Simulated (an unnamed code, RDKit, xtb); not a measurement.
# C5H9BClN: which of the isomers drawn lies lowest?

A sample of isomers of C5H9BClN is drawn. Aim: find which of them has the lowest free energy at 298.15 K, then its properties. The sample is small against all isomers, and the most stable one of this formula need not be in it.

The funnel: GFN2-xTB relaxations, single points with a density functional, relaxations at PBE-D3(BJ)/def2-SVP, harmonic vibrations (at GFN2-xTB), and a last energy at a higher level. All values are calculated.

1 further run of the same task is left out (set aside as unsound or not needed).

**1. Drawing up candidates**

Isomers were taken from a list of plausible structures; this is a sample, not all of them. That gives 10 candidates.

| label | SMILES | spin |
| --- | --- | --- |
| c054 | [BH3-][N+]#CC[C@@H]1C[C@@H]1Cl | singlet |
| c080 | C=CC[B@H-](Cl)[N+]#CC | singlet |
| c148 | CNB[C@@H]1C/C1=C\Cl | singlet |
| c186 | C=C([BH2-][N+]#CC)CCl | singlet |
| c259 | CNB[C@@H]1C/C1=C/Cl | singlet |
| c368 | C[C@@H]1C#[N+][B@@H-]1CCCl | singlet |
| c464 | C#CC(=C)C[NH2+][BH2-]Cl | singlet |
| c549 | Cl[BH2-][N+]#CCC1CC1 | singlet |
| c614 | C=C(Cl)[C@@H]1BNCC1 | singlet |
| c659 | [BH3-][N+]#CC[C@@H]1C[C@H]1Cl | singlet |

Candidates are built by distance geometry, with a force field where one applies, in up to four conformers (letters a to d).

**2. First filter: tight binding**

All 30 starts are relaxed the same way. One of them, c259b (taken from a list of plausible isomers, embedded by distance geometry and UFF), in full:

File start.xyz:

```xyz
17
c259b
C     -0.233296    -0.355012     3.252476
C      1.506440    -0.173851    -0.054715
C      1.620108     1.224650     0.100239
C      0.606925     0.750488    -0.896446
C     -0.275653     0.973881    -1.862271
B      0.633023    -0.961664     1.034339
Cl    -1.058112    -0.409117    -2.700749
N      0.977498    -0.877427     2.516790
H     -0.479847     0.639747     2.910443
H     -1.063950    -1.035701     3.114505
H      0.057934    -0.280409     4.333810
H      1.151642    -1.807856     2.814194
H     -0.253486    -1.659360     0.633399
H      2.282415    -0.704417    -0.697346
H      2.521490     1.714256    -0.338262
H      1.126085     1.728285     1.021961
H     -0.562941     2.000273    -2.109607
```

Run with:

```console
$ xtb start.xyz --gfn 2 --opt
```

The log of the run (excerpt; [...] marks lines left out):

```text
* xtb version 6.7.1
[...]
          :  # basis functions                  47          :
[...]
          :  # electrons                        44          :
[...]
          :  Hamiltonian                  GFN2-xTB          :
[...]
          :  net charge                          0          :
          :  unpaired electrons                  0          :
[...]
   *** convergence criteria satisfied after 15 iterations ***
[...]
   *** GEOMETRY OPTIMIZATION CONVERGED AFTER 105 ITERATIONS ***
[...]
   *** convergence criteria satisfied after 3 iterations ***
[...]
         ::                     SUMMARY                     ::
         :::::::::::::::::::::::::::::::::::::::::::::::::::::
         :: total energy             -23.971551236591 Eh    ::
         :: gradient norm              0.000655317478 Eh/a0 ::
         :: HOMO-LUMO gap              4.836455593135 eV    ::
         ::.................................................::
         :: SCC energy               -24.288853490818 Eh    ::
         :: -> isotropic ES            0.031442923236 Eh    ::
         :: -> anisotropic ES          0.004415025823 Eh    ::
         :: -> anisotropic XC          0.012062757502 Eh    ::
         :: -> dispersion             -0.011679352624 Eh    ::
         :: repulsion energy           0.317302254227 Eh    ::
         :: add. restraining           0.000000000000 Eh    ::
         :: total charge               0.000000000000 e     ::
         :::::::::::::::::::::::::::::::::::::::::::::::::::::
[...]
        22        2.0000           -0.3826863             -10.4134 (HOMO)
        23                         -0.2049498              -5.5770 (LUMO)
[...]
     #   Z          covCN         q      C6AA      α(0)
     1   6 C        3.684    -0.041    21.509     6.640
     2   6 C        3.778    -0.097    22.369     6.738
     3   6 C        3.805    -0.065    21.739     6.638
     4   6 C        2.985     0.006    27.889     8.663
     5   6 C        2.797     0.020    27.537     8.596
     6   5 B        2.682     0.228    18.092     7.146
     7  17 Cl       0.937    -0.199   105.411    15.707
     8   7 N        2.609    -0.215    25.697     7.529
     9   1 H        0.924     0.042     2.419     2.432
    10   1 H        0.925     0.055     2.260     2.351
    11   1 H        0.924     0.039     2.461     2.453
    12   1 H        0.860     0.154     1.376     1.837
    13   1 H        0.938    -0.103     5.667     3.722
    14   1 H        0.925     0.038     2.471     2.458
[...]
molecular dipole:
                 x           y           z       tot (Debye)
 q only:        0.406       0.483       0.975
   full:        0.266       0.635       0.803       2.688
molecular quadrupole (traceless):
[...]
          | TOTAL ENERGY              -23.971551236591 Eh   |
          | GRADIENT NORM               0.000655317478 Eh/α |
          | HOMO-LUMO GAP               4.836455593135 eV   |
           -------------------------------------------------
[...]
```

**3. Distinct minima at GFN2-xTB**

30 of the 30 relaxations converged; 2 ended on a minimum already found. 28 distinct structures remain, the lowest 22 here:

| label | start | SMILES after | spin | energy (kcal/mol) |
| --- | --- | --- | --- | --- |
| c614a | drawn | C=C(Cl)[C@@H]1BNCC1 | singlet | 0.0 |
| c614c | drawn | C=C(Cl)[C@@H]1BNCC1 | singlet | 0.0 |
| c614b | drawn | C=C(Cl)[C@@H]1BNCC1 | singlet | 0.8 |
| c614d | drawn | C=C(Cl)[C@@H]1BNCC1 | singlet | 1.1 |
| c549a | drawn | Cl[BH2-][N+]#CCC1CC1 | singlet | 14.5 |
| c549b | drawn | Cl[BH2-][N+]#CCC1CC1 | singlet | 15.3 |
| c080b | drawn | C=CC[B@H-](Cl)[N+]#CC | singlet | 25.0 |
| c080a | drawn | C=CC[B@H-](Cl)[N+]#CC | singlet | 25.8 |
| c080d | drawn | C=CC[B@H-](Cl)[N+]#CC | singlet | 26.0 |
| c080c | drawn | C=CC[B@H-](Cl)[N+]#CC | singlet | 26.5 |
| c148c | drawn | CNB[C@@H]1C/C1=C\Cl | singlet | 27.2 |
| c259b | drawn | CNB[C@@H]1C/C1=C/Cl | singlet | 27.3 |
| c259a | drawn | CNB[C@@H]1C/C1=C/Cl | singlet | 27.3 |
| c259d | drawn | CNB[C@@H]1C/C1=C/Cl | singlet | 27.4 |
| c148d | drawn | CNB[C@@H]1C/C1=C\Cl | singlet | 27.8 |
| c259c | drawn | CNB[C@@H]1C/C1=C/Cl | singlet | 28.0 |
| c148b | drawn | CNB[C@@H]1C/C1=C\Cl | singlet | 28.6 |
| c659c | drawn | [BH3-][N+]#CC[C@@H]1C[C@H]1Cl | singlet | 38.6 |
| c054a | drawn | [BH3-][N+]#CC[C@@H]1C[C@@H]1Cl | singlet | 38.8 |
| c659b | drawn | [BH3-][N+]#CC[C@@H]1C[C@H]1Cl | singlet | 39.0 |
| c659a | drawn | [BH3-][N+]#CC[C@@H]1C[C@H]1Cl | singlet | 39.2 |
| c464a | drawn | C#CC(=C)C[NH2+][BH2-]Cl | singlet | 42.5 |

**4. Second filter: single points**

A choice of the minima (the low ones first, few conformers of a pattern, up to a cap) and the lowest that fell apart get a single point at r2SCAN-D4/def2-SVP on the tight-binding geometry, and one at HF/STO-3G for comparison. The lowest singlets are also tried as triplets at the same geometry (label ending in t). Within 30 kcal/mol but not screened, among others: c614b, c614d, c080d, c080c, c259d, c259c, c148b. The first, c614a:

File input.yaml:

```yaml
crystal:
  periodic: [false, false, false]
  atoms:
    - {symbol: C, position_ang: [-0.785708, 3.054991, 0.924190]}
    - {symbol: C, position_ang: [-0.698301, 2.157614, -0.042852]}
    - {symbol: C, position_ang: [-1.047361, 0.710495, 0.055008]}
    - {symbol: C, position_ang: [-1.117126, -0.483466, -2.109427]}
    - {symbol: C, position_ang: [-1.991339, 0.244724, -1.078774]}
    - {symbol: B, position_ang: [0.253095, -0.214106, -0.173507]}
    - {symbol: Cl, position_ang: [-0.078534, 2.649763, -1.590628]}
    - {symbol: "N", position_ang: [0.095260, -0.827438, -1.388895]}
    - {symbol: H, position_ang: [-0.485208, 4.079065, 0.790053]}
    - {symbol: H, position_ang: [-1.165012, 2.779865, 1.892480]}
    - {symbol: H, position_ang: [-1.524497, 0.567767, 1.026734]}
    - {symbol: H, position_ang: [1.176292, -0.338837, 0.526160]}
    - {symbol: H, position_ang: [0.737195, -1.436802, -1.870926]}
    - {symbol: H, position_ang: [-0.876124, 0.166441, -2.958950]}
    - {symbol: H, position_ang: [-1.607847, -1.381964, -2.498045]}
    - {symbol: H, position_ang: [-2.723519, -0.448433, -0.665022]}
    - {symbol: H, position_ang: [-2.528173, 1.077541, -1.530205]}
basis:
  gaussian:
    orbitals: def2-SVP
hamiltonian:
  xc: {name: r2SCAN}
  dispersion: d4
scf:
  lower_state_search: "off"
```

Run with:

```console
$ dft run input.yaml --threads 2 --pin off --max-ram 5220MiB --events-out events.jsonl --progress --plain --runs-dir runs
```

The log of the run (excerpt; [...] marks lines left out):

```text
Warning: RAYON_NUM_THREADS=2 ignored (pool sized by the plan → 2); use --threads N
Functional definition: r2SCAN
  name "r2SCAN"
[...]
1833 factors; their error is unknown
[...]
mean field -20006.51578504 eV, -735.2258941966 hartree, gradient 3.6e-6 eV, S^2 0.000000; 0 other end points of the search recorded, 0 dependent functions left out
reference -20006.51579664 eV, -735.2258946231 hartree; 34, 34 occupied and 127, 127 virtual orbitals, 1833 factors
Total energy: -20006.64538059 eV, -735.2306567455 hartree
Checks for a lower state left out: stability, starts, cluster_reference, orbital_swaps, neighbouring_geometries, increment
```

It took 3.3 s on 2 threads of Intel Xeon at 2.70GHz, shared host.

Relative energies in kcal/mol, each column from its lowest structure that stays in one piece:

| label | SMILES | spin | GFN2-xTB | HF/STO-3G | r2SCAN-D4/def2-SVP |
| --- | --- | --- | --- | --- | --- |
| c614c | C=C(Cl)[C@@H]1BNCC1 | singlet | 0.0 | 0.0 | 0.0 |
| c614a | C=C(Cl)[C@@H]1BNCC1 | singlet | 0.0 | 0.7 | 0.4 |
| c080b | C=CC[B@H-](Cl)[N+]#CC | singlet | 25.0 | 33.4 | 10.8 |
| c080a | C=CC[B@H-](Cl)[N+]#CC | singlet | 25.8 | 34.2 | 12.8 |
| c549a | Cl[BH2-][N+]#CCC1CC1 | singlet | 14.5 | 32.7 | 21.5 |
| c549b | Cl[BH2-][N+]#CCC1CC1 | singlet | 15.3 | 33.0 | 23.7 |
| c259a | CNB[C@@H]1C/C1=C/Cl | singlet | 27.3 | 44.7 | 29.9 |
| c259b | CNB[C@@H]1C/C1=C/Cl | singlet | 27.3 | 44.7 | 30.2 |
| c148d | CNB[C@@H]1C/C1=C\Cl | singlet | 27.8 | 43.9 | 30.3 |
| c148c | CNB[C@@H]1C/C1=C\Cl | singlet | 27.2 | 44.5 | 30.7 |
| c614ct | C=C(Cl)[C@@H]1BNCC1 | triplet | – | – | 92.4 |
| c080bt | C=CC[B@H-](Cl)[N+]#CC | triplet | – | – | 103.7 |

Measured from c614c, GFN2-xTB misplaces c080b by 14 kcal/mol against r2SCAN-D4/def2-SVP, so minima dropped on its energies alone could hide the lowest isomer.

**5. Relaxing the best candidates**

3 candidates are relaxed at PBE-D3(BJ)/def2-SVP (chosen among the lowest in one piece, one conformer a pattern). The first, c614c:

File input.yaml:

```yaml
crystal:
  periodic: [false, false, false]
  atoms:
    - {symbol: C, position_ang: [-2.754541, 1.986430, 0.383929]}
    - {symbol: C, position_ang: [-2.012847, 1.226638, -0.403922]}
    - {symbol: C, position_ang: [-0.960850, 0.266184, 0.024185]}
    - {symbol: C, position_ang: [0.216559, -1.775389, -0.646575]}
    - {symbol: C, position_ang: [-1.183199, -1.168462, -0.502667]}
    - {symbol: B, position_ang: [0.533505, 0.580724, -0.491447]}
    - {symbol: Cl, position_ang: [-2.202526, 1.367628, -2.127303]}
    - {symbol: "N", position_ang: [1.086305, -0.627964, -0.833437]}
    - {symbol: H, position_ang: [-3.471373, 2.689633, -0.000967]}
    - {symbol: H, position_ang: [-2.658287, 1.923748, 1.453422]}
    - {symbol: H, position_ang: [-0.963678, 0.253831, 1.119405]}
    - {symbol: H, position_ang: [1.081314, 1.607149, -0.542151]}
    - {symbol: H, position_ang: [2.023220, -0.824109, -1.148854]}
    - {symbol: H, position_ang: [0.506258, -2.323715, 0.259955]}
    - {symbol: H, position_ang: [0.282690, -2.463433, -1.494807]}
    - {symbol: H, position_ang: [-1.819023, -1.759648, 0.154612]}
    - {symbol: H, position_ang: [-1.655969, -1.115827, -1.483480]}
basis:
  gaussian:
    orbitals: def2-SVP
hamiltonian:
  xc: pbe
  dispersion: d3bj
scf:
  lower_state_search: "off"
relax:
  f_tol: 0.006
```

Run with:

```console
$ dft run input.yaml --threads 2 --pin off --max-ram 5220MiB --events-out events.jsonl --progress --plain --runs-dir runs
```

The log of the run (excerpt; [...] marks lines left out):

```text
Warning: RAYON_NUM_THREADS=2 ignored (pool sized by the plan → 2); use --threads N
[...]
Functional definition: PBE
  name "PBE"
[...]
1833 factors; their error is unknown
[...]
mean field -19996.61298293 eV, -734.8619729315 hartree, gradient 3.7e-6 eV, S^2 0.000000; 0 other end points of the search recorded, 0 dependent functions left out
[...]
reference -19996.61302252 eV, -734.8619743865 hartree; 34, 34 occupied and 127, 127 virtual orbitals, 1833 factors
relax step   1: F+E_penalty+E_count = -19997.09224373 eV  Δ(F+E_penalty+E_count) = +0.000e0 eV  max|allowed force component| = 1.071e0 eV/Å  Δτ_max = 0.0000 Å  (21 SCF iters, accepted)
[...]
relax step   3: F+E_penalty+E_count = -19997.24142497 eV  Δ(F+E_penalty+E_count) = -1.508e-2 eV  max|allowed force component| = 2.107e-1 eV/Å  Δτ_max = 0.0364 Å  (22 SCF iters, accepted)
[...]
Atom 8 at    -3.520809     2.721532     0.019280 Å, force     0.000417    -0.000744    -0.000254 eV/Å
Atom 9 at    -2.721607     1.861653     1.502379 Å, force    -0.000478    -0.001495    -0.000847 eV/Å
Atom 10 at    -0.911738     0.292284     1.115862 Å, force    -0.000296    -0.000084    -0.000180 eV/Å
Atom 11 at     1.109616     1.638157    -0.597533 Å, force     0.000292     0.000157     0.000149 eV/Å
Atom 12 at     2.061942    -0.820171    -1.154388 Å, force    -0.001601    -0.002976    -0.000160 eV/Å
Atom 13 at     0.514644    -2.341331     0.307388 Å, force    -0.000008     0.000469    -0.000054 eV/Å
Atom 14 at     0.283599    -2.545744    -1.453431 Å, force     0.000066     0.000291     0.000364 eV/Å
Atom 15 at    -1.853585    -1.770400     0.145469 Å, force    -0.000270    -0.000146    -0.000312 eV/Å
Atom 16 at    -1.643468    -1.125825    -1.509844 Å, force     0.000185     0.000094    -0.000011 eV/Å
Dipole moment:     0.266800    -0.443532     0.188938 e Å
Checks for a lower state left out: stability, starts, cluster_reference, orbital_swaps, neighbouring_geometries, increment
```

It took 33 s on 2 threads of Intel Xeon at 2.70GHz, shared host.

Energy change by step (eV): 0.0000, -0.1341, -0.1492, -0.1504, -0.1514, -0.1517, -0.1518, -0.1519, -0.1519, -0.1519.

After the run. Some bond lengths: C1–C2 1.345 Å, C2–C3 1.496 Å, C3–C5 1.555 Å, C4–C5 1.540 Å, C3–B6 1.608 Å, C2–Cl7 1.771 Å, C4–N8 1.465 Å, B6–N8 1.398 Å, C1–H9 1.098 Å, C1–H10 1.100 Å, C3–H11 1.115 Å, B6–H12 1.213 Å, N8–H13 1.021 Å, C4–H14 1.116 Å, C4–H15 1.111 Å, C5–H16 1.108 Å. Some angles: C1–C2–C3 127.5°, C1–C2–Cl7 118.9°, C3–C2–Cl7 113.6°, C2–C3–C5 115.4°, C2–C3–B6 116.1°, C5–C3–B6 101.3°, C3–C5–C4 106.2°, C5–C4–N8 103.7°, C3–B6–N8 107.0°, C4–N8–B6 114.2°.

**6. The relaxed candidates**

```csv
label,spin,r2SCAN-D4/def2-SVP (kcal/mol),"PBE-D3(BJ)/def2-SVP, relaxed (kcal/mol)",time
c614c,singlet,0.0,0.0,33 s
c080b,singlet,10.8,8.7,68 s
c549a,singlet,21.5,19.4,23 s
```

c614c: Some bond lengths: C1–C2 1.345 Å, C2–C3 1.496 Å, C3–C5 1.555 Å, C4–C5 1.540 Å, C3–B6 1.608 Å, C2–Cl7 1.771 Å, C4–N8 1.465 Å, B6–N8 1.398 Å, C1–H9 1.098 Å, C1–H10 1.100 Å, C3–H11 1.115 Å, B6–H12 1.213 Å, N8–H13 1.021 Å, C4–H14 1.116 Å, C4–H15 1.111 Å, C5–H16 1.108 Å. Some angles: C1–C2–C3 127.5°, C1–C2–Cl7 118.9°, C3–C2–Cl7 113.6°, C2–C3–C5 115.4°, C2–C3–B6 116.1°, C5–C3–B6 101.3°, C3–C5–C4 106.2°, C5–C4–N8 103.7°, C3–B6–N8 107.0°, C4–N8–B6 114.2°.

c080b: Bond lengths: C1–C2 1.350 Å, C2–C3 1.491 Å, C4–C5 1.448 Å, C3–B6 1.641 Å, B6–Cl7 1.865 Å, C4–N8 1.164 Å, B6–N8 1.546 Å, C1–H9 1.104 Å, C1–H10 1.102 Å, C2–H11 1.107 Å, C3–H12 1.111 Å, C3–H13 1.111 Å, B6–H14 1.230 Å, C5–H15 1.108 Å, C5–H16 1.108 Å, C5–H17 1.108 Å. Some angles: C1–C2–C3 126.1°, C2–C3–B6 112.7°, C5–C4–N8 179.1°, C3–B6–Cl7 112.9°, C3–B6–N8 105.4°, Cl7–B6–N8 107.0°, C4–N8–B6 171.6°, C1–C2–H11 118.0°, C3–C2–H11 115.8°, C2–C1–H9 121.1°.

c549a: Some bond lengths: C1–C2 1.453 Å, C2–C3 1.532 Å, C3–C4 1.511 Å, C3–C5 1.511 Å, C4–C5 1.511 Å, B6–Cl7 1.876 Å, C1–N8 1.164 Å, B6–N8 1.539 Å, B6–H9 1.226 Å, B6–H10 1.226 Å, C2–H11 1.112 Å, C2–H12 1.112 Å, C3–H13 1.103 Å, C4–H14 1.102 Å, C4–H15 1.101 Å, C5–H16 1.101 Å. Some angles: C1–C2–C3 112.1°, C2–C1–N8 173.2°, C2–C3–C4 122.7°, C2–C3–C5 122.7°, C4–C3–C5 60.0°, C3–C4–C5 60.0°, C3–C5–C4 60.0°, Cl7–B6–N8 103.4°, C1–N8–B6 172.4°, C1–C2–H11 108.1°.

**7. Harmonic analysis of the finalists**

The lowest few in one piece go on as finalists. In this search the thermal terms come from GFN2-xTB at its own nearest minimum. The first, c614c:

File start.xyz:

```xyz
17
c614c
C     -2.802309     1.989517     0.412397
C     -2.014645     1.259742    -0.397348
C     -0.960718     0.276101     0.001622
C      0.222817    -1.805743    -0.626623
C     -1.178398    -1.178396    -0.504045
B      0.525682     0.577300    -0.531702
Cl    -2.162090     1.469422    -2.149758
N      1.098627    -0.654681    -0.859828
H     -3.520809     2.721532     0.019280
H     -2.721607     1.861653     1.502379
H     -0.911738     0.292284     1.115862
H      1.109616     1.638157    -0.597533
H      2.061942    -0.820171    -1.154388
H      0.514644    -2.341331     0.307388
H      0.283599    -2.545744    -1.453431
H     -1.853585    -1.770400     0.145469
H     -1.643468    -1.125825    -1.509844
```

Run with:

```console
$ xtb start.xyz --gfn 2 --ohess tight
```

The log of the run (excerpt; [...] marks lines left out):

```text
* xtb version 6.7.1
[...]
          :  # basis functions                  47          :
[...]
          :  # electrons                        44          :
[...]
          :  Hamiltonian                  GFN2-xTB          :
[...]
          :  net charge                          0          :
          :  unpaired electrons                  0          :
[...]
   *** convergence criteria satisfied after 14 iterations ***
[...]
   *** GEOMETRY OPTIMIZATION CONVERGED AFTER 11 ITERATIONS ***
[...]
   *** convergence criteria satisfied after 3 iterations ***
[...]
         ::                     SUMMARY                     ::
         :::::::::::::::::::::::::::::::::::::::::::::::::::::
         :: total energy             -24.014990044151 Eh    ::
         :: gradient norm              0.000169689788 Eh/a0 ::
         :: HOMO-LUMO gap              4.710330228528 eV    ::
         ::.................................................::
         :: SCC energy               -24.311899829715 Eh    ::
         :: -> isotropic ES            0.031716131788 Eh    ::
         :: -> anisotropic ES          0.004610737734 Eh    ::
         :: -> anisotropic XC          0.012026130590 Eh    ::
         :: -> dispersion             -0.013161532539 Eh    ::
         :: repulsion energy           0.296909785564 Eh    ::
         :: add. restraining           0.000000000000 Eh    ::
         :: total charge              -0.000000000000 e     ::
         :::::::::::::::::::::::::::::::::::::::::::::::::::::
[...]
        22        2.0000           -0.3804712             -10.3531 (HOMO)
        23                         -0.2073698              -5.6428 (LUMO)
[...]
molecular dipole:
                 x           y           z       tot (Debye)
 q only:        0.661      -0.705       0.595
   full:        0.671      -0.852       0.528       3.066
molecular quadrupole (traceless):
[...]
          | TOTAL ENERGY              -24.014990044253 Eh   |
          | TOTAL ENTHALPY            -23.870940934270 Eh   |
          | TOTAL FREE ENERGY         -23.913524646519 Eh   |
          | GRADIENT NORM               0.000169677347 Eh/α |
[...]
```

**8. Thermal terms of the finalists**

As xtb prints them, at 298.15 K, with its own treatment of low modes:

```
label                 SMILES     spin  lowest mode (cm⁻¹)  zero-point (kcal/mol)  G − E (kcal/mol)
c614c    C=C(Cl)[C@@H]1BNCC1  singlet                  54                   84.6              63.7
c080b  C=CC[B@H-](Cl)[N+]#CC  singlet                  32                   81.1              57.9
c549a   Cl[BH2-][N+]#CCC1CC1  singlet                 23i                   82.1              60.7
```

c549a keeps an imaginary mode, a small one that points to a nearly free motion; the harmonic terms are rough for it.

(Continued in part 2 of 2.)
